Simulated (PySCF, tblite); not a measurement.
# C6H7N3O: geometry, infrared bands and NMR shifts

What infrared bands and NMR shifts should C6H7N3O (`CC(=O)c1nncnc1C`) show?

Programs: tblite 0.8.0 and PySCF 2.14.0, with density-fitted response routines of our own. Each step states its level of theory. These are calculated values for one molecule in the gas phase, unless marked as measured. Atoms are numbered from 0 throughout.

## Step 1: The molecule as given

17 atoms, charge 0, multiplicity 1; geometry from: force field or distance geometry start.

Bonds of the start (Å): C0–C1 1.52, C1–O2 1.22, C1–C3 1.48, C3–N4 1.37, N4–N5 1.36, N5–C6 1.34, C6–N7 1.34, N7–C8 1.36, C8–C9 1.50, C8–C3 1.38, C0–H10 1.09, C0–H11 1.08, C0–H12 1.08, C6–H13 1.08, C9–H14 1.10, C9–H15 1.09, C9–H16 1.09.

## Step 2: Optimising the geometry with GFN2-xTB

What the job is given:

```
{"job": {"kind": "relax", "xc": "GFN2-xTB", "basis": "xTB"}, "charge": 0, "multiplicity": 1}
C      2.565700    -0.876000     0.047600
C      1.467100     0.163000    -0.142500
O      1.754100     1.314800    -0.427100
C      0.066800    -0.281600     0.055300
N     -0.086700    -1.596100     0.396600
N     -1.341900    -2.087500     0.584300
C     -2.384700    -1.251300     0.447800
N     -2.295400     0.051100     0.136000
C     -1.040000     0.527800    -0.063400
C     -0.968000     1.982600    -0.416600
H      2.540100    -1.262800     1.068800
H      3.527600    -0.409100    -0.124000
H      2.428300    -1.681800    -0.665100
H     -3.367400    -1.671500     0.611600
H     -0.399800     2.544700     0.336300
H     -0.508700     2.116300    -1.393800
H     -1.964100     2.429600    -0.461800
```

On the command line:

```
> OMP_NUM_THREADS=1 python probes_run.py task.json out
```

One launch serves the whole session: the jobs run in the order shown.

The program printed:

```text
step      E/eV     max force
  0    -794.34800    2.796
  1    -794.56259    1.287
  2    -794.58786    0.905
  3    -794.60165    0.313
  4    -794.61271    0.268
  5    -794.62053    0.213
  6    -794.62284    0.164
  7    -794.62498    0.118
  8    -794.62615    0.109
  9    -794.62739    0.087
 10    -794.62861    0.102
 11    -794.62981    0.076
 12    -794.63077    0.082
 13    -794.63162    0.075
 14    -794.63248    0.085
 15    -794.63340    0.086
 16    -794.63417    0.076
 17    -794.63470    0.059
 18    -794.63511    0.054
 19    -794.63550    0.049
 20    -794.63586    0.045
 21    -794.63611    0.031
 22    -794.63625    0.026
 23    -794.63634    0.023
 24    -794.63641    0.019
 25    -794.63646    0.016
 26    -794.63650    0.018
 27    -794.63654    0.022
 28    -794.63659    0.021
 29    -794.63663    0.014
 30    -794.63666    0.012
 31    -794.63668    0.012
 32    -794.63669    0.011
 33    -794.63671    0.011
 34    -794.63672    0.010
 35    -794.63673    0.008
```

Relaxation path: (not every step is listed)

```tsv
step	energy from step 0 (eV)	largest force (eV/Å)
0	0.0000	2.7959
1	-0.2146	1.2871
2	-0.2399	0.9046
3	-0.2536	0.3127
4	-0.2647	0.2683
5	-0.2725	0.2126
6	-0.2748	0.1644
7	-0.2770	0.1179
8	-0.2782	0.1089
10	-0.2806	0.1024
12	-0.2828	0.0823
14	-0.2845	0.0853
16	-0.2862	0.0760
18	-0.2871	0.0542
20	-0.2879	0.0453
22	-0.2883	0.0261
24	-0.2884	0.0186
26	-0.2885	0.0185
28	-0.2886	0.0215
30	-0.2887	0.0121
31	-0.2887	0.0124
32	-0.2887	0.0108
33	-0.2887	0.0114
34	-0.2887	0.0103
35	-0.2887	0.0081
```

Distances of close pairs at the start and the end, largest changes first:

```tsv
bond	before (Å)	after (Å)	change (Å)
N4–N5	1.361	1.298	-0.063
C3–C8	1.376	1.416	+0.040
C3–N4	1.367	1.327	-0.040
N7–C8	1.358	1.328	-0.030
C0–C1	1.524	1.498	-0.026
N5–C6	1.344	1.320	-0.023
C6–N7	1.342	1.324	-0.018
C8–C9	1.499	1.481	-0.018
```

The end geometry stands in the next job.

## Step 3: Infrared spectrum with GFN2-xTB

What the job is given:

```
{"job": {"kind": "ir", "xc": "GFN2-xTB", "basis": "xTB"}, "charge": 0, "multiplicity": 1}
C      2.520358    -0.879276     0.052890
C      1.483056     0.184428    -0.139450
O      1.741642     1.327855    -0.432776
C      0.075337    -0.280196     0.061606
N     -0.078551    -1.559007     0.379752
N     -1.262212    -2.053868     0.573886
C     -2.304231    -1.253336     0.445681
N     -2.258354     0.032237     0.133387
C     -1.057071     0.560442    -0.069049
C     -0.991752     1.998399    -0.418364
H      2.442722    -1.284704     1.058641
H      3.510339    -0.463412    -0.111117
H      2.335063    -1.698042    -0.637981
H     -3.280068    -1.689133     0.611403
H     -0.390316     2.533648     0.314909
H     -0.495723     2.126901    -1.379291
H     -1.997237     2.409094    -0.454036
```

The program printed:

```text
mode    cm-1     km/mol
  1     -26.4      8.07
  2      48.9      2.12
  3      99.5      0.37
  4     149.3      3.60
  5     191.7      8.38
  6     194.5      0.14
  7     298.5     19.71
  8     305.4      0.35
  9     377.9      0.22
 10     435.5      1.19
 11     457.4      1.96
 12     562.1      7.75
 13     594.7      1.56
 14     612.8     19.93
 15     733.5      9.29
 16     753.2      1.25
 17     885.9      2.02
 18     891.3     20.33
 19     978.7     25.01
 20     981.5      9.88
 21    1000.2      7.97
 22    1005.6     27.32
 23    1090.5     91.52
 24    1147.8     40.71
 25    1181.2     29.87
 26    1221.4     53.88
 27    1248.0      7.91
 28    1343.6     76.29
 29    1365.4     54.30
 30    1378.7     27.54
 31    1395.8     24.62
 32    1431.9     14.02
 33    1432.5      2.11
 34    1432.8     19.17
 35    1435.4     54.49
 36    1494.3    104.19
 37    1524.3     74.03
 38    1745.6    249.83
 39    3011.9      1.29
 40    3030.8      0.33
 41    3035.4      1.98
 42    3046.2      0.43
 43    3055.1      9.46
 44    3064.1     14.21
 45    3069.5     14.00
```

The strongest bands and the atoms that carry them (share of the mass-weighted mode):

```tsv
cm⁻¹	km/mol	atoms
1090	91.5	C3 19 %, H11 19 %, C1 16 %, C0 14 %
1221	53.9	C1 27 %, N7 16 %, H13 12 %, C3 11 %
1344	76.3	C3 41 %, C8 14 %, N4 11 %, N5 11 %
1365	54.3	H10 29 %, H12 29 %, H11 20 %, C0 20 %
1435	54.5	H10 27 %, H12 26 %, H11 12 %
1494	104.2	C8 30 %, N7 26 %, N4 11 %
1524	74.0	C6 34 %, C3 20 %, C8 19 %
1746	249.8	C1 61 %, O2 36 %
```

## Step 4: Chemical shifts: PBE0/pcSseg-1

The job, as its differences from that of step 3:

```diff
@@ -1,2 +1,2 @@
-{"job": {"kind": "ir", "xc": "GFN2-xTB", "basis": "xTB"}, "charge": 0, "multiplicity": 1}
+{"job": {"kind": "nmr", "xc": "PBE0", "basis": "pcSseg-1"}, "charge": 0, "multiplicity": 1}
 C      2.520358    -0.879276     0.052890
```

Level: GIAO PBE0/pcSseg-1 NMR shielding, non-relativistic, gas phase.

The program printed:

```text
coarse grid: 15128 points
cycle   1  E = -471.4826941006  dE =  1.935e+00  |g| = 8.597e-01  |ddm| = 4.080e+00
cycle   2  E = -471.0555940702  dE =  4.271e-01  |g| = 1.697e+00  |ddm| = 3.054e+00
cycle   3  E = -471.6229934164  dE = -5.674e-01  |g| = 2.063e-01  |ddm| = 2.392e+00
cycle   4  E = -471.6310236007  dE = -8.030e-03  |g| = 8.462e-02  |ddm| = 2.525e-01
cycle   5  E = -471.6324483888  dE = -1.425e-03  |g| = 3.221e-02  |ddm| = 8.670e-02
cycle   6  E = -471.6326637369  dE = -2.153e-04  |g| = 1.033e-02  |ddm| = 3.476e-02
cycle   7  E = -471.6326869649  dE = -2.323e-05  |g| = 3.216e-03  |ddm| = 1.192e-02
cycle   8  E = -471.6326890448  dE = -2.080e-06  |g| = 9.481e-04  |ddm| = 2.830e-03
final grid: 149040 points
cycle   9  E = -471.6974107475  dE = -3.399e-05  |g| = 1.202e-02  |ddm| = 4.077e-02
cycle  10  E = -471.6973446064  dE =  6.614e-05  |g| = 2.222e-02  |ddm| = 2.982e-02
cycle  11  E = -471.6974390986  dE = -9.449e-05  |g| = 2.801e-03  |ddm| = 2.178e-02
cycle  12  E = -471.6974406989  dE = -1.600e-06  |g| = 4.621e-04  |ddm| = 2.710e-03
cycle  13  E = -471.6974407387  dE = -3.979e-08  |g| = 2.372e-04  |ddm| = 6.765e-04
cycle  14  E = -471.6974407512  dE = -1.250e-08  |g| = 6.560e-05  |ddm| = 2.550e-04
cycle  15  E = -471.6974407522  dE = -9.579e-10  |g| = 1.561e-05  |ddm| = 6.568e-05
converged SCF energy = -471.6974407522

GIAO shielding tensors (ppm)
atom      isotropic    diamagn.    paramagn.     s11        s22        s33       span
  0 C      155.357     251.639     -96.282    136.015    147.219    182.838     46.824
  1 C      -21.173     247.355    -268.529   -117.534    -35.358     89.372    206.906
  2 O     -358.574     403.380    -761.954  -1015.996   -411.620    351.893   1367.890
  3 C       30.020     264.279    -234.258   -104.311     46.529    147.843    252.155
  4 N     -225.419     327.407    -552.826   -719.056   -201.700    244.499    963.555
  5 N     -158.028     323.618    -481.646   -532.035   -189.975    247.925    779.960
  6 C       24.161     252.550    -228.389    -80.253     26.628    126.108    206.361
  7 N      -66.867     332.361    -399.228   -324.454   -151.710    275.563    600.017
  8 C       19.569     259.470    -239.901    -64.466    -33.912    157.085    221.551
  9 C      158.516     247.850     -89.333    144.086    153.000    178.463     34.377
 10 H       28.170      29.956      -1.786     24.510     27.847     32.152      7.642
 11 H       29.366      28.147       1.218     25.861     28.333     33.903      8.042
 12 H       28.156      29.955      -1.799     24.479     27.845     32.143      7.664
 13 H       21.773      28.359      -6.586     18.193     20.998     26.128      7.935
 14 H       28.426      29.875      -1.449     23.960     28.192     33.124      9.164
 15 H       28.412      29.872      -1.460     23.934     28.188     33.114      9.180
 16 H       28.959      28.420       0.539     24.186     28.095     34.595     10.409
```

It took 92 s on 1 thread, shared host.

Shifts follow as δ = σ(reference) − σ, with reference shieldings (ppm) from runs at the same level and on the same kind of geometry: ¹H TMS 31.72, ¹³C TMS 186.9, ¹⁵N NH3 267.7, ¹⁷O H2O 336.1. The references are single molecules in the gas phase, so shifts against H2O, NH3 or PH3 are not on the usual liquid scales. Atoms listed in one row are averaged.

```tsv
atoms	environment	σ (ppm)	δ (ppm)	δ scaled to CDCl3
C1	ketone carbonyl carbon	-21.2	208.1	201.2
C8	substituted aromatic carbon next to a ring nitrogen	19.6	167.4	161.4
C6	aromatic CH between two ring heteroatoms	24.2	162.8	156.9
C3	substituted aromatic carbon next to a ring nitrogen	30.0	156.9	151.2
C0	methyl carbon α to a carbonyl	155.4	31.6	28.9
C9	methyl carbon on an aromatic ring	158.5	28.4	25.8
H13	hydrogen on an aromatic CH between two ring heteroatoms	21.77	9.94	9.48
H10, H11, H12	hydrogen on a methyl carbon α to a carbonyl	28.56	3.15	3.08
H14, H15, H16	hydrogen on a methyl carbon on an aromatic ring	28.60	3.12	3.05
O2	ketone oxygen	-358.6	694.7	–
N4	pyridine-type ring nitrogen	-225.4	493.1	–
N5	pyridine-type ring nitrogen	-158.0	425.8	–
N7	pyridine-type ring nitrogen	-66.9	334.6	–
```

The scaled column applies a straight-line fit of computed shieldings to shifts measured in CDCl3 (root-mean-square error 0.16 ppm for H, 1.9 ppm for C).

Charges from the same density, by scheme (e):

```tsv
atoms	Mulliken	IAO	Hirshfeld	ESP fit
C0	-0.20	-0.48	-0.13	-0.41
C1	0.19	0.38	0.17	0.47
O2	-0.36	-0.41	-0.20	-0.46
C3	0.02	0.01	0.03	0.07
N4	-0.26	-0.12	-0.06	-0.02
N5	-0.23	-0.18	-0.11	-0.63
C6	0.29	0.11	0.08	0.91
N7	-0.42	-0.28	-0.14	-0.79
C8	0.06	0.18	0.10	0.59
C9	-0.11	-0.44	-0.12	-0.49
```

Mayer bond orders: C0–C1 1.05, C1–O2 1.99, C1–C3 0.89, C3–N4 1.46, N4–N5 1.36, N5–C6 1.47, C6–N7 1.43, N7–C8 1.49, C8–C9 1.08, C8–C3 1.17.

Ring of atoms C3, N4, N5, C6, N7, C8: NICS(0) -4.3, NICS(1) -11.1, NICS(1)zz -26.1 ppm.

## Step 5: What came out

| quantity | value |
| --- | --- |
| strongest single infrared mode (GFN2-xTB) | 1746 cm⁻¹, 250 km/mol |
| zero-point energy (GFN2-xTB) | 78.3 kcal/mol |
| ¹³C shifts against TMS (PBE0/pcSseg-1) | 208.1, 167.4, 162.8, 156.9, 31.6, 28.4 ppm |
| ¹H shifts against TMS (PBE0/pcSseg-1) | 9.94, 3.15, 3.12 ppm |
| ¹⁷O shifts against H2O (PBE0/pcSseg-1) | 694.7 ppm |
| ¹⁵N shifts against NH3 (PBE0/pcSseg-1) | 493.1, 425.8, 334.6 ppm |

In words: The optimisation took 35 steps and gained 0.289 eV; among the bonded pairs, N4–N5 changed most, from 1.361 to 1.298 Å. The lowest mode is imaginary (26i cm⁻¹), so the xTB geometry is not a minimum. The strongest single mode, at 1746 cm⁻¹, moves mainly C1 and O2. Unscaled tight-binding wavenumbers are off by several per cent, some by more. Its intensities can rank the bands wrongly. C1 (ketone carbonyl carbon) lies farthest downfield among carbon, at 208.1 ppm; the double bond to the heteroatom, with no lone-pair donor beside it, deshields it most. At PBE0/pcSseg-1: Shielding is most anisotropic at O2 (span 1368 ppm, paramagnetic term -762 ppm). NICS(1)zz of -26 ppm above the planar ring from C3 marks a diatropic (aromatic) ring current.
